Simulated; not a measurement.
# MgHg2F3: a trial structure relaxed, part 2 of 3

The task: take a trial cell of MgHg2F3 to zero force and stress.

DFT PBE, scalar-relativistic, plane waves, PAW. Earlier steps stand in the parts before.

## (3) Relaxation on the finer mesh

The input, input.yaml:

```yaml
crystal:
  lattice:
    - [5.4787348, 0.0, 0.0]
    - [-2.7393674, 4.74472351, 0.0]
    - [0.0, 0.0, 4.20410037]
  atoms:
    - { symbol: Mg, position: [0.0, 0.0, 0.0] }
    - { symbol: Hg, position: [0.33333333, 0.66666667, 0.0] }
    - { symbol: Hg, position: [0.66666667, 0.33333333, 0.0] }
    - { symbol: F, position: [0.5, 0.0, 0.5] }
    - { symbol: F, position: [0.5, 0.5, 0.5] }
    - { symbol: F, position: [0.0, 0.5, 0.5] }
basis:
  ecutwfc: 420
kpoints:
  mp_grid: { grid: [12, 12, 10] }
hamiltonian:
  xc: pbe
scf:
  occupations: { method: gaussian, width: 0.1 }
output:
  forces: true
  stress: true
  eigenvalues: true
  write_density: true
  write_potential: true
  elf: true
  volumetric_format: npy
relax:
  adjacent_minimum: "off"
  f_tol: 0.01
  max_steps: 80
  cell: { stress_tol: 0.05 }
```

Command:

```console
$ dft run input.yaml --threads 1 --pin off --max-ram 2048MiB --backend cpu --events-out ev --progress --plain --runs-dir out
```

Output:

```text
Warning: RAYON_NUM_THREADS=1 ignored (pool sized by the plan → 1); use --threads N
Engine: dft, aarch64-unknown-linux-gnu
Pseudopotentials: kind: paw
Pseudopotential: Mg, paw, valence charge 10, recommended cutoff 420 eV (normal), Mg.paw
Pseudopotential: Hg, paw, valence charge 20, recommended cutoff 420 eV (normal), Hg.paw
Pseudopotential: F, paw, valence charge 7, recommended cutoff 420 eV (normal), F.paw
Functional definition: PBE
  parameter kappa = 0.804
  parameter beta = 0.06672455060314922
  exchange = pbe_x(kappa = kappa, mu = beta*pi^2/3)
  correlation = pbe_c(beta = beta)
Crystal: 6 atoms, lattice volume = 109.286 Å³
Basis set: ecut = 420 eV, 2133 PW (Γ), exchange–correlation on 80×80×60 points (8 copies of the dense FFT grid, shifted against one another)
Bands: 43, of which v1, the nominal top of the filled ones, is band 36 counted from 1 (35 counted from 0)
Symmetry: 24 space group operations
Space group: P6/mmm (ITA 191), of the structure as read, at distance tolerance 4.8e-5 Å
k-points: 114 of 1440
Non-local potential: Mg, projectors of the file, l = 0: 3, l = 1: 2, l = 2: 1
Non-local potential: Hg, projectors of the file, l = 0: 3, l = 1: 2, l = 2: 2, l = 3: 1
Non-local potential: F, projectors of the file, l = 0: 2, l = 1: 2, l = 2: 1
PAW form: soft (Blöchl's): semilocal exchange-correlation on the pseudo side does not see the compensation charge
PAW one-centre angular grid: Mg, 110 points (default); XC on 64 Gauss nodes
PAW one-centre angular grid: Hg, 590 points (default); XC on 64 Gauss nodes
PAW one-centre angular grid: F, 110 points (default); XC on 64 Gauss nodes
Initial density: superposition of atomic densities (neutral atoms: chi_scale 0, normalization atom), corrected by the library's trained network
Initial wavefunctions: pseudopotential atomic-orbital guess
Functional: x = pbe(κ = 0.804, μ = 0.2195149727645171), c = pbe(β = 0.06672455060314922)
SCF iter   1: F=—  HF=-31972.549938 eV  |F-HF|=—  |Δ(HF+E_count)|=         —  Δρ=5.37e-3  dr2=4.21e-2  ethr=1.77e-3  ⟨swp⟩=6.5  Hψ=18086  notcnv=0  defer=54
preconditioner: auto → LDOS  [metal: Δε(μ)=0.044 eV  Ē_g=11.373 eV  σ=0.100 eV  W_gap=0.25  n_scr=26 (ndim 8)  ℏωp=24.4 eV  f_vac=0.101  D(μ)=1.59/eV (n_scr^D=8)  β→1.0]
SCF iter   2: F=—  HF=-31972.542724 eV  |F-HF|=—  |Δ(HF+E_count)|=   7.21e-3  Δρ=2.57e-3  dr2=3.84e-3  ethr=5.93e-5  ⟨swp⟩=2.2  Hψ=8944  notcnv=0  defer=209
SCF iter   3: F=—  HF=-31972.542311 eV  |F-HF|=—  |Δ(HF+E_count)|=   4.13e-4  Δρ=9.26e-4  dr2=8.51e-4  ethr=5.41e-6  ⟨swp⟩=2.0  Hψ=8406  notcnv=0  defer=209
SCF iter   4: F=—  HF=-31972.542078 eV  |F-HF|=—  |Δ(HF+E_count)|=   2.33e-4  Δρ=3.22e-4  dr2=7.91e-5  ethr=1.20e-6  ⟨swp⟩=2.1  Hψ=7376  notcnv=0  defer=209
SCF iter   5: F=—  HF=-31972.542029 eV  |F-HF|=—  |Δ(HF+E_count)|=   4.85e-5  Δρ=4.01e-5  dr2=2.34e-6  ethr=1.11e-7  ⟨swp⟩=2.0  Hψ=7332  notcnv=0  defer=209
SCF iter   6: F=-31972.542030 eV  HF=-31972.542030 eV  |F-HF|=5.48e-8  |Δ(HF+E_count)|=   7.62e-8  Δρ=7.19e-6  dr2=3.68e-8  ethr=1.41e-10  ⟨swp⟩=11.8  Hψ=37304  notcnv=0
SCF 1 converged in 6 iterations: F = -31972.542030 eV  dr2 = 3.68e-8
relax step   1: F+E_penalty+E_count = -31972.54202961 eV  Δ(F+E_penalty+E_count) = +0.000e0 eV  max|allowed force component| = 1.527e-16 eV/Å  Δτ_max = 0.0000 Å  P = -2.855 GPa  Ω = 109.286 Å³  (6 SCF iters, dr2 threshold 1.00e-7 eV, accepted)
Crystal: 6 atoms, lattice volume = 104.137 Å³
Basis set: ecut = 420 eV, 2047 PW (Γ), exchange–correlation on 80×80×60 points (8 copies of the dense FFT grid, shifted against one another)
Initial density: handed on by an earlier stage of this run
Initial wavefunctions: those handed on with the density
iter 1 solved again at ethr=1.85e-4 eV; its pass at ethr=3.10e-3 eV (dr2=1.32e-1 eV) is discarded
SCF iter   1: F=—  HF=-31972.716656 eV  |F-HF|=—  |Δ(HF+E_count)|=         —  Δρ=8.34e-3  dr2=1.31e-1  ethr=1.85e-4  ⟨swp⟩=1.3  Hψ=22058  notcnv=0
preconditioner: auto → LDOS  [metal: Δε(μ)=0.022 eV  Ē_g=11.677 eV  σ=0.100 eV  W_gap=0.12  n_scr=26 (ndim 8)  ℏωp=24.9 eV  f_vac=0.094  D(μ)=1.34/eV (n_scr^D=6)  β→1.0]
SCF iter   2: F=—  HF=-31972.683365 eV  |F-HF|=—  |Δ(HF+E_count)|=   3.33e-2  Δρ=3.56e-3  dr2=8.08e-3  ethr=1.84e-4  ⟨swp⟩=2.6  Hψ=7995  notcnv=0
SCF iter   3: F=—  HF=-31972.682215 eV  |F-HF|=—  |Δ(HF+E_count)|=   1.15e-3  Δρ=1.27e-3  dr2=1.27e-3  ethr=1.14e-5  ⟨swp⟩=2.0  Hψ=9563  notcnv=0
SCF iter   4: F=—  HF=-31972.681810 eV  |F-HF|=—  |Δ(HF+E_count)|=   4.06e-4  Δρ=2.81e-4  dr2=6.48e-5  ethr=1.78e-6  ⟨swp⟩=2.1  Hψ=8277  notcnv=0
SCF iter   5: F=—  HF=-31972.681790 eV  |F-HF|=—  |Δ(HF+E_count)|=   1.96e-5  Δρ=5.76e-5  dr2=3.05e-6  ethr=9.12e-8  ⟨swp⟩=2.0  Hψ=7593  notcnv=0
SCF iter   6: F=-31972.681791 eV  HF=-31972.681791 eV  |F-HF|=1.88e-7  |Δ(HF+E_count)|=   1.16e-6  Δρ=1.11e-5  dr2=1.23e-7  ethr=8.45e-10  ⟨swp⟩=12.3  Hψ=37750  notcnv=0
SCF 2 converged in 6 iterations: F = -31972.681791 eV  dr2 = 1.23e-7
relax step   2: F+E_penalty+E_count = -31972.68179138 eV  Δ(F+E_penalty+E_count) = -1.398e-1 eV  max|allowed force component| = 2.082e-16 eV/Å  Δτ_max = 0.0000 Å  P = +0.805 GPa  Ω = 104.137 Å³  energy of the carried Pulay correction = +1.079e-2 eV  (6 SCF iters, dr2 threshold 6.00e-7 eV, accepted)
Crystal: 6 atoms, lattice volume = 106.347 Å³
Basis set: ecut = 420 eV, 2077 PW (Γ), exchange–correlation on 80×80×60 points (8 copies of the dense FFT grid, shifted against one another)
iter 1 solved again at ethr=1.75e-5 eV; its pass at ethr=3.10e-3 eV (dr2=1.24e-2 eV) is discarded
SCF iter   1: F=—  HF=-31972.695653 eV  |F-HF|=—  |Δ(HF+E_count)|=         —  Δρ=3.48e-3  dr2=1.29e-2  ethr=1.75e-5  ⟨swp⟩=1.9  Hψ=25154  notcnv=0
preconditioner: auto → LDOS  [metal: Δε(μ)=0.059 eV  Ē_g=11.725 eV  σ=0.100 eV  W_gap=0.32  n_scr=26 (ndim 8)  ℏωp=24.7 eV  f_vac=0.095  D(μ)=1.41/eV (n_scr^D=6)  β→1.0]
SCF iter   2: F=—  HF=-31972.692665 eV  |F-HF|=—  |Δ(HF+E_count)|=   2.99e-3  Δρ=1.37e-3  dr2=1.16e-3  ethr=1.75e-5  ⟨swp⟩=2.0  Hψ=6582  notcnv=0
SCF iter   3: F=—  HF=-31972.692580 eV  |F-HF|=—  |Δ(HF+E_count)|=   8.52e-5  Δρ=5.43e-4  dr2=1.91e-4  ethr=1.64e-6  ⟨swp⟩=2.0  Hψ=7865  notcnv=0
SCF iter   4: F=—  HF=-31972.692544 eV  |F-HF|=—  |Δ(HF+E_count)|=   3.56e-5  Δρ=1.17e-4  dr2=1.34e-5  ethr=2.70e-7  ⟨swp⟩=2.1  Hψ=7368  notcnv=0
SCF iter   5: F=-31972.692541 eV  HF=-31972.692541 eV  |F-HF|=1.70e-7  |Δ(HF+E_count)|=   2.97e-6  Δρ=2.17e-5  dr2=4.82e-7  ethr=8.45e-10  ⟨swp⟩=8.3  Hψ=38981  notcnv=0
SCF 3 converged in 5 iterations: F = -31972.692541 eV  dr2 = 4.82e-7
relax step   3: F+E_penalty+E_count = -31972.69254075 eV  Δ(F+E_penalty+E_count) = -1.075e-2 eV  max|allowed force component| = 4.472e-17 eV/Å  Δτ_max = 0.0000 Å  P = +0.044 GPa  Ω = 106.347 Å³  energy of the carried Pulay correction = +5.133e-3 eV  (5 SCF iters, dr2 threshold 6.00e-7 eV, accepted)
[... 9 lines left out ...]
relax step   4: F+E_penalty+E_count = -31972.69246020 eV  Δ(F+E_penalty+E_count) = +8.054e-5 eV  max|allowed force component| = 4.279e-17 eV/Å  Δτ_max = 0.0000 Å  P = +0.020 GPa  Ω = 106.665 Å³  energy of the carried Pulay correction = +4.253e-3 eV  (5 SCF iters, dr2 threshold 1.20e-7 eV, accepted)
[... 11 lines left out ...]
relax step   5: F+E_penalty+E_count = -31972.69456727 eV  Δ(F+E_penalty+E_count) = -2.107e-3 eV  max|allowed force component| = 4.279e-17 eV/Å  Δτ_max = 0.0000 Å  P = +0.023 GPa  Ω = 106.665 Å³  stress off target by 1.96e-1 GPa  SCF on the basis re-selected at this cell (its energy is not comparable with the rows above)  (6 SCF iters)
[... 11 lines left out ...]
relax step   6: F+E_penalty+E_count = -31972.69438869 eV  Δ(F+E_penalty+E_count) = +1.786e-4 eV  max|allowed force component| = 9.252e-17 eV/Å  Δτ_max = 0.0000 Å  P = +0.018 GPa  Ω = 106.956 Å³  energy of the carried Pulay correction = -7.712e-4 eV  (5 SCF iters, dr2 threshold 9.59e-8 eV, accepted)
[... 8 lines left out ...]
relax step   7: F+E_penalty+E_count = -31972.69529205 eV  Δ(F+E_penalty+E_count) = -9.034e-4 eV  max|allowed force component| = 1.110e-16 eV/Å  Δτ_max = 0.0000 Å  P = +0.033 GPa  Ω = 106.956 Å³  stress off target by 5.10e-2 GPa  SCF on the basis re-selected at this cell (its energy is not comparable with the rows above)  (5 SCF iters)
[... 10 lines left out ...]
relax step   8: F+E_penalty+E_count = -31972.69501719 eV  Δ(F+E_penalty+E_count) = +2.749e-4 eV  max|allowed force component| = 3.701e-17 eV/Å  Δτ_max = 0.0000 Å  P = -0.001 GPa  Ω = 107.082 Å³  energy of the carried Pulay correction = -3.097e-4 eV  (5 SCF iters, dr2 threshold 6.50e-9 eV, accepted)
iter 1 solved again at ethr=1.41e-7 eV; its pass at ethr=3.10e-3 eV (dr2=1.00e-4 eV) is discarded
SCF iter   1: F=—  HF=-31972.695375 eV  |F-HF|=—  |Δ(HF+E_count)|=         —  Δρ=1.30e-5  dr2=2.65e-8  ethr=1.41e-7  ⟨swp⟩=3.0  Hψ=30510  notcnv=0
eigensolver tolerance schedule: the retry pair's looser diagonalisation over-reported the residual by 3766.64 of it (diagonalisation noise at 0.21 of the residual, at the tolerance the schedule requests for it); recorded, not acted on — ethr = c·dr2/N_el stays at c = 1.0e-1
preconditioner: auto → LDOS  [metal: Δε(μ)=0.042 eV  Ē_g=11.698 eV  σ=0.100 eV  W_gap=0.23  n_scr=26 (ndim 8)  ℏωp=24.6 eV  f_vac=0.086  D(μ)=1.38/eV (n_scr^D=6)  β→1.0]
SCF iter   2: F=—  HF=-31972.695324 eV  |F-HF|=—  |Δ(HF+E_count)|=   5.05e-5  Δρ=5.44e-6  dr2=1.43e-8  ethr=3.74e-11  ⟨swp⟩=3.1  Hψ=10243  notcnv=0
SCF iter   3: F=—  HF=-31972.695324 eV  |F-HF|=—  |Δ(HF+E_count)|=   3.65e-9  Δρ=1.09e-6  dr2=8.09e-10  ethr=2.01e-11  ⟨swp⟩=2.0  Hψ=7580  notcnv=0
SCF iter   4: F=-31972.695324 eV  HF=-31972.695324 eV  |F-HF|=7.28e-12  |Δ(HF+E_count)|=  1.24e-10  Δρ=2.37e-7  dr2=3.62e-11  ethr=1.00e-12  ⟨swp⟩=5.1  Hψ=25288  notcnv=0
SCF 9 converged in 4 iterations: F = -31972.695324 eV  dr2 = 3.62e-11
relax step   9: F+E_penalty+E_count = -31972.69532442 eV  Δ(F+E_penalty+E_count) = -3.072e-4 eV  max|allowed force component| = 6.476e-17 eV/Å  Δτ_max = 0.0000 Å  P = +0.004 GPa  Ω = 107.082 Å³  stress off target by 8.54e-3 GPa  SCF on the basis re-selected at this cell (its energy is not comparable with the rows above)  (4 SCF iters)
basis re-selected at this cell: Δ(F+E_penalty+E_count) = -3.072e-4 eV, ΔP = +0.006 GPa vs the last step (what re-selecting the basis moved, of the pressure what is left beyond the Pulay correction that the steps carried, after the strain that the cell walked since its last selection, with what the two solves' SCF thresholds leave and, on support functions, any second-order correction that the steps lacked; it is no measure of the basis error at this ecutwfc). This SCF's stress stands 8.54e-3 GPa from its target on what of the cell is left free (relax.cell.stress_tol is 5.00e-2 GPa) and its largest allowed force component is 6.48e-17 eV/Å (relax.f_tol is 1.00e-2 eV/Å): within both
SCF converged after 4 iterations
Free energy (F): -31972.695324 eV
Harris-Foulkes:  -31972.695324 eV  (|F-HF|=7.28e-12)
Internal energy: -31972.688429 eV  (E = F + TS)
E sigma→0 (E₀):  -31972.691877 eV
Entropy (-TS):   -0.006895 eV (-1.149 meV/atom)
Fermi energy:    8.067595 eV
--- Per-component energies (eV) ---
  E_band       = -1385.099208
  E_kinetic    = 1893.964621
  E_local      = -9502.223396  (includes V_loc(G=0)·N_el)
  E_nonlocal   = 466.363969
  E_hartree    = 3864.510370
  E_xc         = -704.073691
  E_vxc        = -861.931342  (∫ρ·V_xc dr)
  E_paw        = -20783.709284  (= ΣΔE_a)
  E_vpaw       = -1110.301766  (= ΣTr[D̂ρ^β])
  E_aug_tail   = 0.007794  (compensation charges beyond the density's cutoff)
  E_ewald      = -7207.528812
  E_smearing   = -0.006895  (= −TS)
  E_closure    = 0.000000  (closes the sum)
  Σ components = -31972.695324   (vs F -31972.695324, Δ=0.00e0)
--- Forces (eV/Å), atoms counted from 1 ---
  atom   1  Mg     0.00000000     0.00000000     0.00000000
  atom   2  Hg    -0.00000000    -0.00000000     0.00000000
  atom   3  Hg     0.00000000     0.00000000    -0.00000000
  atom   4  F      0.00000000     0.00000000     0.00000000
  atom   5  F     -0.00000000    -0.00000000     0.00000000
  atom   6  F      0.00000000     0.00000000     0.00000000
  max |Σ_I F_I| component: 4.63e-18 eV/Å
--- Stress (GPa, compression-positive) ---
        0.008538       0.000000      -0.000000
        0.000000       0.008538       0.000000
       -0.000000      -0.000000      -0.004204
  P = ⅓ Tr σ = 0.0043 GPa (0.043 kbar)
--- Band table (eV; the first three rows and the last of 114) ---
  k-point 0: bands = ["-106.1610", "-106.1605", "-69.0112", "-54.7165", "-54.7165", "-54.7046", "-54.7046", "-54.5090", "-54.5071", "-35.7995", "-35.7550", "-35.7550", "-14.3178", "-13.9009", "-13.9009", "0.9225", "1.1521", "1.1521", "1.2116", "1.5268", "1.5268", "1.6437", "1.6437", "2.2034", "2.2034", "3.5094", "3.8350", "3.9120", "4.0208", "4.0208", "5.3139", "5.4752", "5.4752", "5.4945", "5.4945", "9.0777", "10.4878", "11.1402", "11.1402", "11.7336", "11.7336", "14.8890", "17.3217"]
  k-point 1: bands = ["-106.1610", "-106.1605", "-69.0112", "-54.7164", "-54.7164", "-54.7046", "-54.7046", "-54.5091", "-54.5072", "-35.7996", "-35.7550", "-35.7550", "-14.3105", "-13.9017", "-13.9017", "1.0100", "1.1609", "1.1609", "1.1821", "1.5396", "1.5396", "1.6755", "1.6755", "2.1262", "2.1262", "2.9320", "3.8025", "4.1063", "4.1063", "4.6147", "5.3168", "5.3670", "5.3670", "5.4866", "5.4866", "9.2050", "10.2707", "11.3020", "11.3020", "11.7152", "11.7152", "14.1232", "18.0777"]
  k-point 2: bands = ["-106.1610", "-106.1605", "-69.0111", "-54.7164", "-54.7164", "-54.7046", "-54.7046", "-54.5094", "-54.5074", "-35.7998", "-35.7550", "-35.7550", "-14.2915", "-13.9036", "-13.9036", "1.0698", "1.1834", "1.1834", "1.2633", "1.5728", "1.5728", "1.7667", "1.7667", "1.9547", "1.9547", "2.4049", "3.6968", "4.2869", "4.2869", "5.0453", "5.0453", "5.3239", "5.5323", "5.5323", "5.5360", "9.5675", "9.7325", "11.6622", "11.6622", "11.7145", "11.7145", "12.8678", "17.8958"]
  k-point 113: bands = ["-106.1607", "-106.1607", "-69.0111", "-54.7173", "-54.7104", "-54.7104", "-54.7036", "-54.5090", "-54.5090", "-35.8005", "-35.7549", "-35.7549", "-14.0778", "-14.0778", "-13.9107", "0.9409", "1.0636", "1.0636", "1.7446", "1.7446", "1.8073", "1.8508", "2.1816", "2.1816", "2.2603", "2.7228", "2.7228", "3.7113", "4.2982", "4.2982", "4.3870", "4.9227", "4.9227", "5.7555", "7.8732", "8.2994", "8.2994", "10.9811", "12.6356", "12.6356", "14.5906", "14.5906", "15.4610"]
--- Relaxed structure (6 steps of the walk, 6 accepted, 3 SCFs on fresh bases) ---
  F+E_penalty+E_count = -31972.69532442 eV   max|allowed force component| = 6.476e-17 eV/Å   (the final SCF, on the basis selected at the relaxed cell)
  cell:  # Å, volume = 107.0822 Å³
    - [5.616361797262007, -1.1770585612778854e-33, 9.563600810382819e-34]
    - [-2.8081808986310035, 4.863911993273325, -3.729331339742537e-18]
    - [6.774108235040589e-34, -3.30440398054753e-18, 3.919911910149911]
  atoms:
    - { symbol: Mg, position: [-1.025466329512194e-34, -2.8223418300148465e-34, -3.97662767465312e-38] }
    - { symbol: Hg, position: [0.33333333333333337, 0.6666666666666667, 9.62964972193618e-35] }
    - { symbol: Hg, position: [0.6666666666666667, 0.33333333333333337, -3.3703774026776627e-34] }
    - { symbol: F, position: [0.5, 5.296307347064899e-34, 0.5000000000000001] }
    - { symbol: F, position: [0.5, 0.5000000000000001, 0.5000000000000001] }
    - { symbol: F, position: [5.568099414705881e-17, 0.5000000000000001, 0.5000000000000001] }
```

It took 3.4 min on 1 thread of Arm Neoverse V2, shared host; peak memory 0.63 GiB.

Relaxation path:

```csv
step,E - E(step 1) (eV/cell),largest force component (eV/Å),pressure (GPa),volume (Å³)
1,0.0000,0.0000,-2.86,109.29
2,-0.1398,0.0000,0.81,104.14
3,-0.1505,0.0000,0.04,106.35
4,-0.1504,0.0000,0.02,106.66
5,-0.1525,0.0000,0.02,106.66
6,-0.1524,0.0000,0.02,106.96
7,-0.1533,0.0000,0.03,106.96
8,-0.1530,0.0000,0.00,107.08
9,-0.1533,0.0000,0.00,107.08
```

Step 1 is the start. Steps 5, 7, 9 each repeat the geometry before them on a plane-wave basis chosen anew, so the energy can jump there without any move.

|  | before | after | change |
| --- | --- | --- | --- |
| a (Å) | 5.479 | 5.616 | +2.5 % |
| b (Å) | 5.479 | 5.616 | +2.5 % |
| c (Å) | 4.204 | 3.920 | -6.8 % |
| volume (Å³/atom) | 18.21 | 17.85 | -2.0 % |
| shortest distance (Å) | 2.631 | 2.544 | -3.3 % |
| space group (0.01 Å) | P6/mmm | P6/mmm | same |

The run keeps the 24 symmetry operations of the start, so it could not have lowered the symmetry.

Density in a lattice plane of the grid's cell (edges 5.62 and 5.62 Å, at 0.000 of the third edge), which holds Mg and Hg.

Ten even steps from ' ' (0.08 e/Å³) to '@' (31.44 e/Å³):
```
++::                                        ::++
                                            ....
                                                
                ........                        
              ..::--::..                        
            ..--====--..                        
          ..--==++==::..                        
          ..------::..                          
          ........                              
                                                
                                ........        
                            ..::------..        
                          ..::==++==--..        
                          ..--====--..          
                          ..::--::..            
                          ........              
                                                
  ....                                          
++++::                                        ::
@@**::                                      ::**
```
Columns run along the first of these edges and rows up along the second, over one cell in 24 and 20 even steps from the bottom left corner. Atoms in the plane (fractional): Mg at (1.00, 1.00), Hg at (0.33, 0.67), Hg at (0.67, 0.33).

ELF in the same plane.

Ten even steps from ' ' (0.06) to '@' (0.74):
```
--==--  ..----::................::----    --++--
==::  ..----::::::::::::::::::::--==::    --++++
    ..----------==========--------==::    ..::..
..--==------==++++******++==------==--..        
==----::--==++**######**++==--::::--==----::----
::::::::==++**##@@@@##**++--::::::------==------
....::--++**##@@@@%%**++==::......::::------::::
....::--++**######****==::......::::------::::..
  ..::--++********++==::..  ..::::----==--::::..
  ..::--==++++++==--::......::--==++++++==--::..
  ..::::--==----::::..  ..::==++********++--::..
....::::------::::......::==****######**++--::..
..::::------::::......::==++**%%@@@@##**++--::..
::------==------::::::--++**##@@@@##**++==::::::
==----::----==--::::--==++**######**++==--::----
..        ..--==------==++******++++==------==--
  ..::..    ::==--------==========----------..  
==++++--    ::==--::::::::::::::::::::----..  ::
----++--    ----::................::----..  --==
..--++::  ..==--::..          ..::--==..  ::++--
```
Columns run along the first of these edges and rows up along the second, over one cell in 24 and 20 even steps from the bottom left corner. Atoms in the plane (fractional): Mg at (1.00, 1.00), Hg at (0.33, 0.67), Hg at (0.67, 0.33).

Both are smooth fields of the valence electrons: close to the nuclei they are not physical.

The highest ELF values outside the cores: 0.83 in the shell around F, 0.6 Å from F.

(Continued in part 3 of 3.)
